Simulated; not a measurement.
# LiAgN2: the cost of one run

Program: an electronic-structure code. Level of theory: DFT PBE, scalar-relativistic, plane waves, PAW. These are calculated values, not measurements.

3 further runs of the same task are left out: 3 set aside as unsound or not needed. Runs told in other sessions of the task aren't counted.

## 1. The starting structure

Symmetry: P6_3/mmc, No. 194, hexagonal system. Conventional cell: a = 2.697 Å, b = 2.697 Å, c = 14.094 Å, α = 90.00°, β = 90.00°, γ = 120.00°. Around Li (site symmetry -6m2) lie 6 N at 2.01 Å. Ag (site symmetry -3m) has 2 N at 2.26 Å in its first shell of neighbours. N (site symmetry 3m) is surrounded by 3 Li at 2.01 Å and 1 Ag at 2.26 Å.

Structure file:

```cif
data_structure
_symmetry_space_group_name_H-M 'P 1'
_symmetry_Int_Tables_number 1
_cell_length_a 2.6971
_cell_length_b 2.6971
_cell_length_c 14.0941
_cell_angle_alpha 90.000
_cell_angle_beta 90.000
_cell_angle_gamma 120.000
_cell_volume 88.79
loop_
_atom_site_label
_atom_site_type_symbol
_atom_site_fract_x
_atom_site_fract_y
_atom_site_fract_z
_atom_site_occupancy
Li1 Li 0.33333 0.66667 0.25000 1
Li2 Li 0.66667 0.33333 0.75000 1
Ag1 Ag 0.00000 0.00000 0.00000 1
Ag2 Ag 0.00000 0.00000 0.50000 1
N1 N 0.00000 0.00000 0.16000 1
N2 N 0.00000 0.00000 0.66000 1
N3 N 0.00000 0.00000 0.34000 1
N4 N 0.00000 0.00000 0.84000 1
```

(A quick probe on a coarse mesh, which set the mesh and smearing, is not shown.)

## 3. Coarse relaxation

The input, input.yaml:

```yaml
crystal:
  lattice:
    - [2.6971185812, 0.0, 0.0]
    - [-1.3485592906, 2.3357732083, 0.0]
    - [0.0, 0.0, 14.0941456819]
  atoms:
    - { symbol: Li, position: [0.3333333333, 0.6666666667, 0.25] }
    - { symbol: Li, position: [0.6666666667, 0.3333333333, 0.75] }
    - { symbol: Ag, position: [0.0, 0.0, 0.0] }
    - { symbol: Ag, position: [0.0, 0.0, 0.5] }
    - { symbol: "N", position: [0.0, 0.0, 0.16] }
    - { symbol: "N", position: [0.0, 0.0, 0.66] }
    - { symbol: "N", position: [0.0, 0.0, 0.34] }
    - { symbol: "N", position: [0.0, 0.0, 0.84] }
basis:
  ecutwfc: 420
kpoints:
  mp_grid: { grid: [6, 6, 2] }
hamiltonian:
  xc: pbe
scf:
  occupations: { method: gaussian, width: 0.1 }
  lower_state_search: "off"
output:
  forces: true
  stress: true
  eigenvalues: true
relax:
  adjacent_minimum: "off"
  f_tol: 0.04
  max_steps: 70
  cell: { stress_tol: 0.4 }
```

Run with:

```bash
$ dft run input.yaml --threads 1 --pin off --max-ram 2560MiB --backend cpu --events-out ev --progress --plain --runs-dir out
```

**Question.** How long does this run take on 1 thread of Arm Neoverse V1, shared host, and how much memory does it need?

About 20 s, with a peak of 0.37 GiB.
